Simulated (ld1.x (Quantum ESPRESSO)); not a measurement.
# A TM potential for antimony, from input to tests

Aim: build the potential from the settings below, then test how well it stands in for the atom: other configurations, scattering, ghost states and the plane-wave cutoff that it needs.

Method: ld1.x (Quantum ESPRESSO) 7.5, PBE, scalar-relativistic.

**1. Starting point**

Typed settings, in words:

```json
{"element": "antimony (Sb, Z = 51)", "type": "norm-conserving Troullier–Martins (Kleinman–Bylander form)", "frozen core": "[Kr]", "valence charge": "15", "reference configuration": "4d10 5s2 5p3", "partial waves": "5s (bound): rc 1.70 bohr; 5p (bound): rc 1.74 bohr; 4d (bound): rc 1.28 bohr", "local potential": "all-electron potential smoothed inside 1.74 bohr (lloc = -1)", "core correction": "not asked for"}
```

The outer shells as boxes (Hund's rule for the drawing; the calculation is spin-unpolarised):

```
[Kr] core
4d [↑↓][↑↓][↑↓][↑↓][↑↓]
5s [↑↓]
5p [↑ ][↑ ][↑ ]
```

An earlier all-electron run gives the scale for the radii.

All-electron outer shells of the reference configuration (PBE, scalar-relativistic, ld1.x):

| shell | level (eV) | outermost node (bohr) | outermost maximum (bohr) |
| --- | --- | --- | --- |
| 4s | -148.83 | 0.39 | 0.73 |
| 4p | -101.79 | 0.39 | 0.76 |
| 4d | -33.51 | 0.38 | 0.84 |
| 5s | -12.83 | 0.95 | 1.90 |
| 5p | -4.83 | 1.04 | 2.35 |

**2. Generation**

File Sb.in:

```
 &input
   title='Sb', zed=51., rel=1, dft='PBE', iswitch=3,
   config='[Kr] 4d10 5s2 5p3',
   nld=3, rlderiv=1.90, eminld=-4.0, emaxld=5.0, deld=0.02
 /
 &inputp
   pseudotype=2, tm=.true., lloc=-1, rcloc=1.74,
   nlcc=.false.,
   file_pseudopw='Sb.UPF', file_wfcaegen='ae.wfc', file_wfcncgen='nc.wfc', file_beta='beta', file_chi='chi'
 /
3
5S  1  0   2.00   0.00  1.70  1.70  0.0
5P  2  1   3.00   0.00  1.74  1.74  0.0
4D  3  2  10.00   0.00  1.28  1.28  0.0
 &test
   configts(1)='4d10 5s2 5p3'
 /
```

Command:

```console
$ ld1.x < Sb.in > Sb.out
```

The output, Sb.out (without the banner and most projector matrices):

```text
     Program LD1 v.7.5
     --------------------------- All-electron run ----------------------------

     Sb
     scalar relativistic calculation

     atomic number is 51.00
     dft =PBE   lsd =0 sic =0 latt =0  beta=0.20 tr2=1.0E-14
     Exchange-correlation= PBE
                           (   1   4   3   4   0   0   0)
     mesh =1243 r(mesh) =  98.80758 a.u. xmin = -7.00 dx = 0.01250
     1 Ry =  13.60569312 eV, c = 137.03599908

     n l     nl                  e(Ry)          e(Ha)          e(eV)
     1 0     1S 1( 2.00)     -2227.4355     -1113.7177    -30305.8032
     2 0     2S 1( 2.00)      -338.9497      -169.4749     -4611.6462
     2 1     2P 1( 6.00)      -304.2841      -152.1420     -4139.9956
     3 0     3S 1( 2.00)       -66.4523       -33.2262      -904.1302
     3 1     3P 1( 6.00)       -55.1533       -27.5766      -750.3986
     4 0     4S 1( 2.00)       -10.9391        -5.4696      -148.8341
     4 1     4P 1( 6.00)        -7.4812        -3.7406      -101.7871
     3 2     3D 1(10.00)       -37.9157       -18.9579      -515.8696
     4 2     4D 1(10.00)        -2.4628        -1.2314       -33.5079
     5 0     5S 1( 2.00)        -0.9430        -0.4715       -12.8305
     5 1     5P 1( 3.00)        -0.3548        -0.1774        -4.8278

     final scf error:  9.3E-15 reached in  25 iterations

     Etot =  -12962.908074 Ry,   -6481.454037 Ha, -176369.349231 eV

     Ekin =   13558.029935 Ry,    6779.014967 Ha,  184466.394641 eV
     Encl =  -31351.634012 Ry,  -15675.817006 Ha, -426560.711266 eV
     Eh   =    5170.905808 Ry,    2585.452904 Ha,   70353.757593 eV
     Exc  =    -340.209805 Ry,    -170.104902 Ha,   -4628.790199 eV

     normalization and overlap integrals

     s(1S/1S) =  1.000000  <r> =   0.0284  <r2> =    0.0011  r(max) =   0.0184
     s(2S/2S) =  1.000000  <r> =   0.1226  <r2> =    0.0177  r(max) =   0.1034
     s(2P/2P) =  1.000000  <r> =   0.1071  <r2> =    0.0140  r(max) =   0.0826
     s(3S/3S) =  1.000000  <r> =   0.3305  <r2> =    0.1249  r(max) =   0.2991
     s(3P/3P) =  1.000000  <r> =   0.3288  <r2> =    0.1254  r(max) =   0.2918
     s(4S/4S) =  1.000000  <r> =   0.7908  <r2> =    0.7072  r(max) =   0.7266
     s(4P/4P) =  1.000000  <r> =   0.8523  <r2> =    0.8293  r(max) =   0.7639
     s(3D/3D) =  1.000000  <r> =   0.3054  <r2> =    0.1106  r(max) =   0.2449
     s(4D/4D) =  1.000000  <r> =   1.0302  <r2> =    1.2548  r(max) =   0.8442
     s(5S/5S) =  1.000000  <r> =   2.2266  <r2> =    5.6485  r(max) =   1.9025
     s(5P/5P) =  1.000000  <r> =   2.9196  <r2> =    9.9411  r(max) =   2.3530

     ------------------------ End of All-electron run ------------------------

     --------------------- Generating NC pseudopotential ---------------------

      Generating local potential from pseudized AE potential:
      Matching radius rcloc =   1.7400

      Local pseudo, rcloc= 1.721 Estimated cut-off energy=     8.41 Ry

      Wfc   5S  rcut= 1.679  Using Troullier-Martins method

      Wfc   5P  rcut= 1.721  Using Troullier-Martins method

      Wfc   4D  rcut= 1.275  Using Troullier-Martins method

     ------------------- End of pseudopotential generation -------------------

     [... the all-electron block is printed once more ...]


     Computing logarithmic derivative in   1.89069
     Computing logarithmic derivative in   1.89069
     Computing the partial wave expansion
     R is outside the sphere for l=    0 j= 0.00
     R is outside the sphere for l=    1 j= 0.00
     R is outside the sphere for l=    2 j= 0.00

     ---------------------- Testing the pseudopotential ----------------------

     Sb
     scalar relativistic calculation

     atomic number is 51.00   valence charge is 15.00
     dft =PBE   lsd =0 sic =0 latt =0  beta=0.20 tr2=1.0E-14
     mesh =1243 r(mesh) =  98.80758 xmin = -7.00 dx = 0.01250

     n l     nl             e AE (Ry)        e PS (Ry)    De AE-PS (Ry)
     3 2     4D   1(10.00)       -2.46278       -2.46281        0.00003
     1 0     5S   1( 2.00)       -0.94302       -0.94303        0.00000
     2 1     5P   1( 3.00)       -0.35484       -0.35483       -0.00001

     eps = 9.6E-15  iter = 15

     Etot =  -12962.908074 Ry,   -6481.454037 Ha, -176369.349231 eV
     Etotps =  -161.022063 Ry,     -80.511031 Ha,   -2190.816769 eV

     Ekin =     115.409522 Ry,      57.704761 Ha,    1570.226545 eV
     Encl =    -350.431229 Ry,    -175.215615 Ha,   -4767.859765 eV
     Ehrt =     138.861163 Ry,      69.430581 Ha,    1889.302370 eV
     Ecxc =     -18.071828 Ry,      -9.035914 Ha,    -245.879748 eV
     Epseu=     -46.789691 Ry,     -23.394845 Ha,    -636.606172 eV

     ---------------------- End of pseudopotential test ----------------------
```

It took 2.3 s on 1 thread of Neoverse-N1, shared host. This counts the later configuration tests of the new file too.

Partial waves on a coarse radial grid (AE all-electron, PS pseudo):

```
r (bohr)    5p AE   5p PS
   0.087  -0.0950  0.0048
   0.174   0.1196  0.0185
   0.261   0.1737  0.0395
   0.348   0.0624  0.0650
   0.435  -0.0921  0.0921
   0.522  -0.2134  0.1178
   0.609  -0.2758  0.1404
   0.696  -0.2811  0.1590
   0.783  -0.2422  0.1744
   0.870  -0.1737  0.1881
   0.957  -0.0889  0.2023
   1.044   0.0028  0.2195
   1.131   0.0944  0.2420
   1.218   0.1818  0.2714
   1.305   0.2624  0.3090
   1.392   0.3347  0.3540
   1.479   0.3984  0.4039
   1.566   0.4534  0.4542
   1.653   0.5001  0.5001
   1.740   0.5390  0.5390
   1.827   0.5707  0.5707
   1.914   0.5958  0.5958
   2.001   0.6151  0.6151
   2.088   0.6291  0.6291
   2.175   0.6383  0.6383
   2.262   0.6434  0.6434
```

**3. Configuration tests**

File Sb.test.in:

```
 &input
   title='Sb', zed=51., rel=1, dft='PBE', iswitch=2,
   config='[Kr] 4d10 5s2 5p3'
 /
 &test
   file_pseudo='Sb.UPF', nconf=8,
   configts(1)='4d10 5s2 5p3',
   configts(2)='4d10 5s2 5p2',
   configts(3)='4d10 5s2 5p1',
   configts(4)='4d10 5s2 5p0',
   configts(5)='4d10 5s1 5p0',
   configts(6)='4d10 5s2 5p3.3',
   configts(7)='4d9 5s2 5p3',
   configts(8)='4d10 5s2 5p2.5'
 /
```

Command:

```console
$ ld1.x < Sb.test.in > Sb.test.out
```

Sb.test.out, the pseudopotential blocks, each with the warnings that came before it:

```text
     ---------------------- Testing the pseudopotential ----------------------

     Sb
     scalar relativistic calculation

     atomic number is 51.00   valence charge is 15.00
     dft =PBE   lsd =0 sic =0 latt =0  beta=0.20 tr2=1.0E-14
     mesh =1243 r(mesh) =  98.80758 xmin = -7.00 dx = 0.01250

     n l     nl             e AE (Ry)        e PS (Ry)    De AE-PS (Ry)
     3 2     4D   1(10.00)       -2.46278       -2.46281        0.00003
     1 0     5S   1( 2.00)       -0.94302       -0.94303        0.00000
     2 1     5P   1( 3.00)       -0.35484       -0.35483       -0.00001

     eps = 3.3E-15  iter = 11

     Etot =  -12962.908074 Ry,   -6481.454037 Ha, -176369.349231 eV
     Etotps =  -161.022063 Ry,     -80.511032 Ha,   -2190.816778 eV

     Ekin =     115.409521 Ry,      57.704761 Ha,    1570.226530 eV
     Encl =    -350.431230 Ry,    -175.215615 Ha,   -4767.859770 eV
     Ehrt =     138.861163 Ry,      69.430582 Ha,    1889.302375 eV
     Ecxc =     -18.071828 Ry,      -9.035914 Ha,    -245.879748 eV
     Epseu=     -46.789690 Ry,     -23.394845 Ha,    -636.606166 eV

     ---------------------- End of pseudopotential test ----------------------

     ---------------------- Testing the pseudopotential ----------------------

     Sb
     [...]
     n l     nl             e AE (Ry)        e PS (Ry)    De AE-PS (Ry)
     3 2     4D   1(10.00)       -3.08747       -3.08338       -0.00409
     1 0     5S   1( 2.00)       -1.51689       -1.51574       -0.00115
     2 1     5P   1( 2.00)       -0.88146       -0.88083       -0.00062

     eps = 4.6E-15  iter = 27

     Etot =  -12962.296789 Ry,   -6481.148394 Ha, -176361.032276 eV
     Etotps =  -160.410934 Ry,     -80.205467 Ha,   -2182.501945 eV
     dEtot_ae =       0.611285 Ry
     dEtot_ps =       0.611129 Ry,   Delta E=       0.000156 Ry

     [...]
     ---------------------- End of pseudopotential test ----------------------

     ---------------------- Testing the pseudopotential ----------------------

     Sb
     [...]
     n l     nl             e AE (Ry)        e PS (Ry)    De AE-PS (Ry)
     3 2     4D   1(10.00)       -3.81151       -3.80457       -0.00694  !
     1 0     5S   1( 2.00)       -2.16204       -2.15977       -0.00227
     2 1     5P   1( 1.00)       -1.47592       -1.47542       -0.00050

     eps = 9.8E-15  iter = 29

     Etot =  -12961.123165 Ry,   -6480.561582 Ha, -176345.064311 eV
     Etotps =  -159.237737 Ry,     -79.618868 Ha,   -2166.539782 eV
     dEtot_ae =       1.784909 Ry
     dEtot_ps =       1.784326 Ry,   Delta E=       0.000582 Ry

     [...]
     ---------------------- End of pseudopotential test ----------------------

     ---------------------- Testing the pseudopotential ----------------------

     Sb
     [...]
     n l     nl             e AE (Ry)        e PS (Ry)    De AE-PS (Ry)
     3 2     4D   1(10.00)       -4.61393       -4.61305       -0.00088
     1 0     5S   1( 2.00)       -2.85948       -2.85849       -0.00099
     2 1     5P   1( 0.00)       -2.12122       -2.12505        0.00383

     eps = 6.2E-15  iter = 40

     Etot =  -12959.328843 Ry,   -6479.664422 Ha, -176320.651321 eV
     Etotps =  -157.441900 Ry,     -78.720950 Ha,   -2142.106171 eV
     dEtot_ae =       3.579230 Ry
     dEtot_ps =       3.580164 Ry,   Delta E=      -0.000933 Ry

     [...]
     ---------------------- End of pseudopotential test ----------------------

     ---------------------- Testing the pseudopotential ----------------------

     Sb
     [...]
     n l     nl             e AE (Ry)        e PS (Ry)    De AE-PS (Ry)
     3 2     4D   1(10.00)       -5.57721       -5.56798       -0.00923  !
     1 0     5S   1( 1.00)       -3.65910       -3.65136       -0.00773  !
     2 1     5P   1( 0.00)       -2.86151       -2.87103        0.00952  !

     eps = 8.5E-15  iter = 45

     Etot =  -12956.073328 Ry,   -6478.036664 Ha, -176276.357778 eV
     Etotps =  -154.189536 Ry,     -77.094768 Ha,   -2097.855510 eV
     dEtot_ae =       6.834746 Ry
     dEtot_ps =       6.832527 Ry,   Delta E=       0.002218 Ry

     [...]
     ---------------------- End of pseudopotential test ----------------------

     ---------------------- Testing the pseudopotential ----------------------

     Sb
     [...]
     n l     nl             e AE (Ry)        e PS (Ry)    De AE-PS (Ry)
     3 2     4D   1(10.00)       -2.30040       -2.30137        0.00098
     1 0     5S   1( 2.00)       -0.79002       -0.79024        0.00022
     2 1     5P   1( 3.30)       -0.21468       -0.21480        0.00011

     eps = 7.1E-15  iter = 22

     Etot =  -12962.993236 Ry,   -6481.496618 Ha, -176370.507929 eV
     Etotps =  -161.107260 Ry,     -80.553630 Ha,   -2191.975939 eV
     dEtot_ae =      -0.085163 Ry
     dEtot_ps =      -0.085197 Ry,   Delta E=       0.000034 Ry

     [...]
     ---------------------- End of pseudopotential test ----------------------

     Warning: convergence not achieved
     ---------------------- Testing the pseudopotential ----------------------

     Sb
     [...]
     n l     nl             e AE (Ry)        e PS (Ry)    De AE-PS (Ry)
     3 2     4D   1( 9.00)       -3.55367       -3.53636       -0.01731  !
     1 0     5S   1( 2.00)       -1.68284       -1.66091       -0.02193  !
     2 1     5P   1( 3.00)       -0.99256       -0.98581       -0.00675  !

     eps = 4.4E+02  iter =201

     Etot =  -12959.914075 Ry,   -6479.957037 Ha, -176328.613802 eV
     Etotps =  -158.029144 Ry,     -79.014572 Ha,   -2150.096037 eV
     dEtot_ae =       2.993999 Ry
     dEtot_ps =       2.992919 Ry,   Delta E=       0.001080 Ry

     [...]
     ---------------------- End of pseudopotential test ----------------------

     ---------------------- Testing the pseudopotential ----------------------

     Sb
     [...]
     n l     nl             e AE (Ry)        e PS (Ry)    De AE-PS (Ry)
     3 2     4D   1(10.00)       -2.76079       -2.75886       -0.00193
     1 0     5S   1( 2.00)       -1.21927       -1.21876       -0.00051
     2 1     5P   1( 2.50)       -0.60809       -0.60779       -0.00030

     eps = 7.4E-15  iter = 23

     Etot =  -12962.668324 Ry,   -6481.334162 Ha, -176366.087274 eV
     Etotps =  -160.782333 Ry,     -80.391166 Ha,   -2187.555077 eV
     dEtot_ae =       0.239749 Ry
     dEtot_ps =       0.239731 Ry,   Delta E=       0.000019 Ry

     [...]
     ---------------------- End of pseudopotential test ----------------------
```

1 test gave no usable energy difference (4d9 5s2 5p3).

Energies count from the reference configuration 4d10 5s2 5p3; the error is all-electron less pseudo.

```csv
valence configuration,charge,ΔE all-electron (eV),error AE − PS (meV)
4d10 5s2 5p2,+1,8.317,+2.1
4d10 5s2 5p1,+2,24.285,+7.9
4d10 5s2 5p0,+3,48.698,-13
4d10 5s1 5p0,+4,92.991,+30
4d10 5s2 5p3.3,-0.3,-1.159,+0.5
4d10 5s2 5p2.5,+0.5,3.262,+0.3
```

**4. Does it scatter like the atom?**

Taken from the files of the generation run. The phase is arctan(r·u′/u) with u = r·R, unwrapped, with energies in Ry. A pole is an energy at which the radial function vanishes at the test radius. The pseudo phase is shifted by a multiple of π to meet the all-electron one at the reference energy. Levels narrower than the energy grid can be missing from the poles. The last column is the largest difference on the grid between −1 and +1 Ry.

| channel | radius (bohr) | reference (Ry) | poles AE | poles PS | window around the reference with phases within 0.05 rad (Ry) | largest difference near zero (rad) |
| --- | --- | --- | --- | --- | --- | --- |
| s | 1.89 | -0.94 | 4.27 | -2.38, 4.22 | above -2.0 | 0.011 |
| p | 1.89 | -0.35 | none | 1.62 | below 0.3 | 0.271 |
| d | 1.89 | -2.46 | -2.02 | -2.02 | below 2.0 | 0.014 |

Phases (rad) along the scan:

```
E (Ry)    p AE    p PS    s AE    s PS
 -4.00   1.288   1.264   1.199   4.315
 -3.52   1.264   1.241   1.154   4.261
 -3.04   1.234   1.213   1.092   4.178
 -2.56   1.198   1.178   1.002   3.925
 -2.08   1.151   1.133   0.864   0.931
 -1.60   1.087   1.073   0.632   0.648
 -1.12   0.996   0.987   0.236   0.237
 -0.64   0.858   0.855  -0.310  -0.307
 -0.16   0.633   0.631  -0.771  -0.762
  0.32   0.263   0.204  -1.051  -1.040
  0.80  -0.246  -0.517  -1.215  -1.205
  1.28  -0.699  -1.199  -1.319  -1.311
  1.76  -0.989  -1.715  -1.391  -1.384
  2.24  -1.165  -2.396  -1.443  -1.437
  2.72  -1.276  -3.381  -1.483  -1.479
  3.20  -1.353  -3.952  -1.515  -1.513
  3.68  -1.409  -4.205  -1.542  -1.542
  4.16  -1.451  -4.342  -1.566  -1.568
  4.64  -1.485  -4.428  -1.587  -1.591
```

**5. Plane-wave convergence, by spherical Bessel functions**

This step uses the generator's waves and projectors in a separate script. Basis: spherical Bessel functions vanishing at 20 bohr, q² up to the cutoff; potential fixed at the reference.

All-electron valence levels (Ry): 5s -0.9430, 5p -0.3548, 4d -2.4628. The lowest levels of each channel (Ry) by cutoff; the last column sums, over occupied levels, occupation times the distance from the level at 400 Ry. A positive value at high cutoff is not a bound level.

```
cutoff (Ry)     s #1     s #2     p #1     d #1    f #1  Σ f·Δε (mRy)
          8  -0.9175  -0.0361  -0.3297  -0.0586  0.1093       24179.8
         21  -1.8705  -0.9340  -0.3404  -0.8574  0.1093       16127.1
         40  -2.4088  -0.9435  -0.3551  -1.9638  0.1093        5000.0
         70  -2.4105  -0.9447  -0.3557  -2.4339  0.1093         294.1
        100  -2.4114  -0.9449  -0.3558  -2.4625  0.1093           7.4
        110  -2.4114  -0.9449  -0.3558  -2.4630  0.1093           3.0
        160  -2.4115  -0.9449  -0.3559  -2.4632  0.1093           1.0
        200  -2.4115  -0.9449  -0.3559  -2.4632  0.1093           0.1
        400  -2.4115  -0.9449  -0.3559  -2.4633  0.1093           0.0
```

The sum stays within 10 mRy from 100 Ry and within 1 mRy from 160 Ry. The sum leaves out empty levels, which can need more. Ghost test: ghost state, bound below the all-electron valence or empty levels of the same l: s at -32.8 eV.

**6. Outcome**

| quantity | value |
| --- | --- |
| cutoffs for 10 and 1 mRy, occupied levels | 100 Ry and 160 Ry |
| bound ghosts | s at -32.81 eV |
| largest test error (AE − PS) | +30 meV, for 4d10 5s1 5p0 (1 test unsolved) |
| largest phase difference near zero energy, channels read | 0.271 rad |

A bound ghost (s) makes it unfit for use: electrons can fall into a state that the atom doesn't have. By total energies transferability is fair where solved: the largest error is 30 meV on 93.0 eV, for 4d10 5s1 5p0. That test lies far up in energy; among those under 40 eV, nearer to bonding, the largest error is 7.9 meV. Of the tests 1 gave no usable energy difference, which is a warning in itself. By its cutoff, 100 Ry for the looser tolerance, it is hard. The slowest occupied level is 4d: taken alone it needs 100 Ry to come within 1 mRy, against 50 Ry for 5s. Near zero energy the largest phase difference among the channels read is 0.27 rad, in the p channel. The pseudo curves have poles with no partner nearby in the atom's: s at -2.38 Ry, p at 1.62 Ry. At positive energy that is a spurious or a displaced resonance.
